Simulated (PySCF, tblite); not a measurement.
# C9H5NS2: excited states

Aim: compute the excited states of C9H5NS2 (`[C-]#[N+]c1ccc(-c2cccs2)s1`).

Computed with tblite 0.8.0 and PySCF 2.14.0 and routines of our own; the level stands in each step. Atoms count from 0.

## 1. The starting structure

17 atoms, charge 0, multiplicity 1; geometry from: force field or distance geometry start.

## 2. Optimising the geometry with GFN2-xTB

The job: settings as JSON, then the geometry in Å.

```
{"job": {"kind": "relax", "xc": "GFN2-xTB", "basis": "xTB"}, "charge": 0, "multiplicity": 1}
C      5.021500     1.552200    -1.758900
N      4.003300     1.207700    -1.262700
C      2.821100     0.798900    -0.669900
C      2.578300     0.492000     0.630500
C      1.327000     0.123100     0.956900
C      0.418100     0.113100    -0.073700
C     -1.110400    -0.329700     0.333100
C     -1.962800    -0.323600    -0.701100
C     -3.238200    -0.693800    -0.408900
C     -3.447800    -1.003800     0.915500
S     -1.932000    -0.808400     1.730300
S      1.210900     0.602700    -1.587400
H      3.396500     0.533000     1.391500
H      1.022700    -0.156000     1.977900
H     -1.664700    -0.041400    -1.728200
H     -4.070600    -0.739500    -1.127800
H     -4.380100    -1.314200     1.373100
```

Run with:

```sh
OMP_NUM_THREADS=1 python excited_run.py task.json out
```

One launch serves the whole session: the jobs run in the order shown.

Output:

```text
step      E/eV     max force
  0    -845.63996    5.063
  1    -846.29255    2.446
  2    -846.50145    1.460
  3    -846.59172    3.231
  4    -846.73079    1.391
  5    -846.89147    1.556
  6    -847.08007    1.050
  7    -847.14345    0.674
  8    -847.20068    0.617
  9    -847.20990    0.352
 10    -847.21694    0.224
 11    -847.22027    0.234
 12    -847.22326    0.163
 13    -847.22587    0.172
 14    -847.22924    0.224
 15    -847.23261    0.191
 16    -847.23494    0.145
 17    -847.23661    0.140
 18    -847.23822    0.107
 19    -847.23972    0.110
 20    -847.24091    0.087
 21    -847.24161    0.077
 22    -847.24202    0.057
 23    -847.24238    0.053
 24    -847.24280    0.063
 25    -847.24318    0.056
 26    -847.24345    0.045
 27    -847.24363    0.033
 28    -847.24378    0.034
 29    -847.24390    0.024
 30    -847.24397    0.019
 31    -847.24400    0.015
 32    -847.24403    0.020
 33    -847.24409    0.039
 34    -847.24418    0.036
 35    -847.24428    0.035
 36    -847.24436    0.023
 37    -847.24444    0.021
 38    -847.24453    0.040
 39    -847.24465    0.035
 40    -847.24476    0.036
 41    -847.24483    0.023
 42    -847.24489    0.024
 43    -847.24495    0.033
 44    -847.24499    0.023
 45    -847.24501    0.010
 46    -847.24502    0.006
```

Along the way: (not every step is listed)

| step | energy from step 0 (eV) | largest force (eV/Å) |
| --- | --- | --- |
| 0 | 0.0000 | 5.0631 |
| 1 | -0.6526 | 2.4461 |
| 2 | -0.8615 | 1.4596 |
| 3 | -0.9518 | 3.2314 |
| 4 | -1.0908 | 1.3906 |
| 5 | -1.2515 | 1.5558 |
| 6 | -1.4401 | 1.0497 |
| 7 | -1.5035 | 0.6742 |
| 8 | -1.5607 | 0.6174 |
| 11 | -1.5803 | 0.2340 |
| 14 | -1.5893 | 0.2237 |
| 17 | -1.5967 | 0.1395 |
| 20 | -1.6010 | 0.0865 |
| 23 | -1.6024 | 0.0530 |
| 26 | -1.6035 | 0.0446 |
| 29 | -1.6039 | 0.0245 |
| 32 | -1.6041 | 0.0196 |
| 35 | -1.6043 | 0.0352 |
| 38 | -1.6046 | 0.0404 |
| 41 | -1.6049 | 0.0235 |
| 42 | -1.6049 | 0.0237 |
| 43 | -1.6050 | 0.0332 |
| 44 | -1.6050 | 0.0234 |
| 45 | -1.6051 | 0.0103 |
| 46 | -1.6051 | 0.0058 |

Close pairs (by a distance rule), those that changed most:

| bond | before (Å) | after (Å) | change (Å) |
| --- | --- | --- | --- |
| C5–C6 | 1.643 | 1.427 | -0.216 |
| C2–S11 | 1.864 | 1.743 | -0.121 |
| C3–C4 | 1.345 | 1.400 | +0.056 |
| C6–S10 | 1.690 | 1.742 | +0.052 |
| C7–C8 | 1.360 | 1.406 | +0.047 |
| N1–C2 | 1.384 | 1.339 | -0.045 |
| C3–H12 | 1.118 | 1.075 | -0.043 |
| C5–S11 | 1.778 | 1.740 | -0.037 |

The final coordinates are the input of the step that follows.

## 3. Vibrational analysis with GFN2-xTB

The job: settings as JSON, then the geometry in Å.

```
{"job": {"kind": "ir", "xc": "GFN2-xTB", "basis": "xTB"}, "charge": 0, "multiplicity": 1}
C      4.694068     1.492909    -1.868845
N      3.743422     1.148333    -1.279615
C      2.659204     0.753872    -0.600556
C      2.579971     0.466679     0.737241
C      1.291164     0.081430     1.126425
C      0.384507     0.072766     0.094330
C     -1.000772    -0.266083     0.141115
C     -1.910191    -0.275112    -0.885689
C     -3.198378    -0.664016    -0.476768
C     -3.264865    -0.947545     0.850853
S     -1.752002    -0.746667     1.637361
S      1.126626     0.550499    -1.405338
H      3.423030     0.534661     1.400737
H      1.023374    -0.184515     2.133374
H     -1.652648    -0.009853    -1.895933
H     -4.040092    -0.730370    -1.142004
H     -4.113417    -1.264959     1.423402
```

Output:

```text
mode    cm-1     km/mol
  1      45.4      1.99
  2      64.6      0.17
  3      91.3      1.60
  4     149.4      2.56
  5     164.5      1.71
  6     254.1      0.33
  7     263.6      0.09
  8     356.0      0.16
  9     371.7      0.10
 10     437.3      1.76
 11     452.2      0.00
 12     503.9      0.45
 13     517.2      5.96
 14     532.2      0.14
 15     565.3      0.03
 16     642.5      0.07
 17     700.9      4.70
 18     716.1      1.51
 19     730.9     10.10
 20     737.5     16.59
 21     797.4     18.63
 22     810.1      9.51
 23     837.7      0.12
 24     841.2     42.11
 25     850.1      0.68
 26     868.2      9.84
 27    1048.3      4.78
 28    1076.5      0.73
 29    1084.1      1.88
 30    1145.4     11.14
 31    1178.7      3.34
 32    1185.6      0.93
 33    1224.2      4.47
 34    1325.7     11.00
 35    1362.6      0.89
 36    1442.6     24.10
 37    1454.9     22.12
 38    1522.2      0.36
 39    1560.9      4.52
 40    2167.5      8.56
 41    3126.2     13.50
 42    3132.0     14.76
 43    3137.7     15.48
 44    3142.8      7.77
 45    3166.6      4.04
```

Which atoms move in the most intense modes:

| cm⁻¹ | km/mol | atoms |
| --- | --- | --- |
| 738 | 16.6 | H16 73 %, C9 11 % |
| 797 | 18.6 | H13 42 %, H12 37 % |
| 841 | 42.1 | C9 40 %, C6 16 %, S10 14 %, C5 11 % |
| 1443 | 24.1 | C8 27 %, C7 20 %, C6 14 %, C9 13 % |
| 1455 | 22.1 | C2 24 %, C5 23 %, C3 15 %, C4 10 % |
| 3126 | 13.5 | H14 74 %, H15 18 % |
| 3132 | 14.8 | H13 68 %, H12 24 % |
| 3138 | 15.5 | H15 71 %, H14 18 % |

## 4. Excited states: TDA CAM-B3LYP/def2-SVP

The job, as its differences from that of step 3:

```diff
@@ -1,2 +1,2 @@
-{"job": {"kind": "ir", "xc": "GFN2-xTB", "basis": "xTB"}, "charge": 0, "multiplicity": 1}
+{"job": {"kind": "states", "xc": "CAM-B3LYP", "basis": "def2-SVP", "tda": true, "soc": true, "nstates": 6, "ntriplets": 4, "nquad": 4}, "charge": 0, "multiplicity": 1}
 C      4.694068     1.492909    -1.868845
```

Level: TDA CAM-B3LYP/def2-SVP excited states, vertical, gas phase, spin-orbit mean-field couplings.

Output:

```text
coarse grid: 17184 points
cycle   1  E = -1196.0741533971  dE =  2.858e+00  |g| = 4.045e-01  |ddm| = 5.420e+00
cycle   2  E = -1196.0784308790  dE = -4.277e-03  |g| = 4.432e-01  |ddm| = 9.931e-01
cycle   3  E = -1196.1239351357  dE = -4.550e-02  |g| = 9.213e-02  |ddm| = 4.801e-01
cycle   4  E = -1196.1253779619  dE = -1.443e-03  |g| = 5.877e-02  |ddm| = 1.265e-01
cycle   5  E = -1196.1261108204  dE = -7.329e-04  |g| = 1.001e-02  |ddm| = 5.390e-02
cycle   6  E = -1196.1261371128  dE = -2.629e-05  |g| = 4.017e-03  |ddm| = 1.785e-02
cycle   7  E = -1196.1261414938  dE = -4.381e-06  |g| = 1.289e-03  |ddm| = 5.976e-03
final grid: 162216 points
cycle   8  E = -1196.2799552901  dE = -3.308e-05  |g| = 3.762e-03  |ddm| = 2.827e-02
cycle   9  E = -1196.2799531546  dE =  2.136e-06  |g| = 4.762e-03  |ddm| = 9.822e-03
cycle  10  E = -1196.2799592413  dE = -6.087e-06  |g| = 5.988e-04  |ddm| = 5.944e-03
cycle  11  E = -1196.2799593243  dE = -8.302e-08  |g| = 2.473e-04  |ddm| = 8.956e-04
cycle  12  E = -1196.2799593409  dE = -1.663e-08  |g| = 7.481e-05  |ddm| = 3.703e-04
cycle  13  E = -1196.2799593424  dE = -1.482e-09  |g| = 3.097e-05  |ddm| = 1.198e-04
cycle  14  E = -1196.2799593427  dE = -2.460e-10  |g| = 9.453e-06  |ddm| = 3.812e-05
converged SCF energy = -1196.2799593427

Singlet excitations
state   eV       nm        f     d(h-e)  d(exc)  Lambda  PR(NTO)  |dmu|/D   mu/D   main configurations
  1   4.1654   297.7   0.84640   0.522   3.834   0.809   1.106    1.549    5.916   H->L 0.94
  2   5.3251   232.8   0.00011   0.199   3.710   0.675   1.874    0.526    4.897   H-1->L 0.41, H->L+1 0.27, H-2->L 0.24
  3   5.3712   230.8   0.00019   1.619   3.754   0.391   1.045    4.881    9.252   H->L+2 0.87
  4   5.5204   224.6   0.06376   1.563   3.689   0.652   1.548    4.684    8.984   H-1->L 0.43, H-2->L 0.33
  5   5.9221   209.4   0.03457   0.219   4.459   0.758   2.080                     H->L+1 0.47, H-2->L 0.25, H-3->L 0.14
  6   5.9325   209.0   0.00040   0.179   3.578   0.454   1.144                     H->L+3 0.91

Triplet excitations (Tamm-Dancoff)
state   eV     d(h-e)  d(exc)  Lambda  PR(NTO)   main configurations
  1   2.4436   0.167   3.464   0.814   1.150   H->L 0.91
  2   3.7266   0.174   2.853   0.793   2.015   H->L+1 0.54, H-3->L 0.37
  3   4.1851   0.394   3.170   0.601   1.293   H-1->L 0.66, H-2->L 0.18
  4   4.3300   0.309   3.051   0.669   1.497   H-2->L 0.66, H-1->L+1 0.13, H-1->L 0.11
S1 - T1 = 1.7218 eV

Spin-orbit couplings |<S|Hso|T>| (cm-1)
             T1       T2       T3       T4
S0        0.038    0.238    0.047    0.087
S1        0.021    0.025    0.067    0.294
S2        0.101    0.087    0.103    0.020
S3       28.397   18.737    1.255    0.468
S4        0.030    0.024    0.103    0.033
S5        1.657    0.496    0.119    0.208
S6       44.061   12.999    2.066    6.412
T1 sublevels (cm-1): 0.000 0.087 0.095   radiative rates (1/s): 0.216 0.000289 0.000368
```

Run time: 70 s. Hardware: 1 thread of Arm Neoverse V1, shared host; peak memory 0.98 GiB.

In short:

| quantity | value |
| --- | --- |
| S1 less T1 | 1.72 eV |

The fields below are evaluated on a grid from the run's orbitals.

Frontier orbitals at CAM-B3LYP/def2-SVP, with the share of their density that lies nearest to each atom:

| orbital | energy (eV) | lies on |
| --- | --- | --- |
| HOMO | -7.28 | 4 C atoms about 13 % each; C4, C7 about 9 % each |
| LUMO | -0.99 | C0, C2, C5 about 12 % each; S11 11 %; C4, C7, C9 about 8 % each |

ELF in a plane through or near 17 of the atoms.

Ten even steps from '0' (0.00) to '9' (1.00):
```
0000000000000000000000000000
0000000000000000000000000000
0000000000000000000000000000
0000000000038500342000000000
0000003760089903886100000000
0000009993089904987200400000
0000029997558804373348980000
0000007992832403273789990000
0000000151648655957329980000
0000121079326393422435510000
0024467724537282744473000000
0078683563827625628966200000
0399235454471403518599920000
0399418721624608983599940000
0189974300699509990089800000
0059962100477308980024100000
0002420000122001510000000000
0000000000000000000000000000
0000000000000000000000000000
0000000000000000000000000000
```
The map spans 15.3 Å across and 9.7 Å up, centred on the molecule. Atoms in the plane (x, y in Å): C0 (-5.0, -1.5), N1 (-4.0, -1.0), C2 (-2.8, -0.4), C3 (-2.6, 1.0), C4 (-1.2, 1.2), C5 (-0.4, 0.1), C6 (1.0, 0.1), C7 (1.8, -1.0), C8 (3.2, -0.7), C9 (3.5, 0.6), S10 (2.0, 1.5), S11 (-1.3, -1.3), H12 (-3.3, 1.7), H13 (-0.8, 2.2), H14 (1.5, -2.1), H15 (4.0, -1.5), H16 (4.4, 1.1).

On the surface of density 0.002 e/bohr³ the electrostatic potential runs from -1.61 V near C0 to 1.19 V near H16.

## 5. Results

| quantity | value |
| --- | --- |
| strongest single infrared mode (GFN2-xTB) | 841 cm⁻¹, 42 km/mol |
| zero-point energy (GFN2-xTB) | 68.3 kcal/mol |
| S1 less T1 (step 4, TDA CAM-B3LYP/def2-SVP) | 1.72 eV |
| surface potential, least and greatest | -1.61 V and 1.19 V |

**Reading.** All 45 modes are real, so the xTB geometry is a minimum. Unscaled tight-binding wavenumbers are off by several per cent, some by more. Its intensities can rank the bands wrongly. In step 4, the number of triplets below S1 is 2, and the largest singlet-triplet spin-orbit coupling is S6–T1, 44.06 cm⁻¹. At CAM-B3LYP/def2-SVP, counted by nearest atom on the grid, the HOMO lies on 4 C atoms about 13 % each; C4, C7 about 9 % each, the LUMO on C0, C2, C5 about 12 % each; S11 11 %.
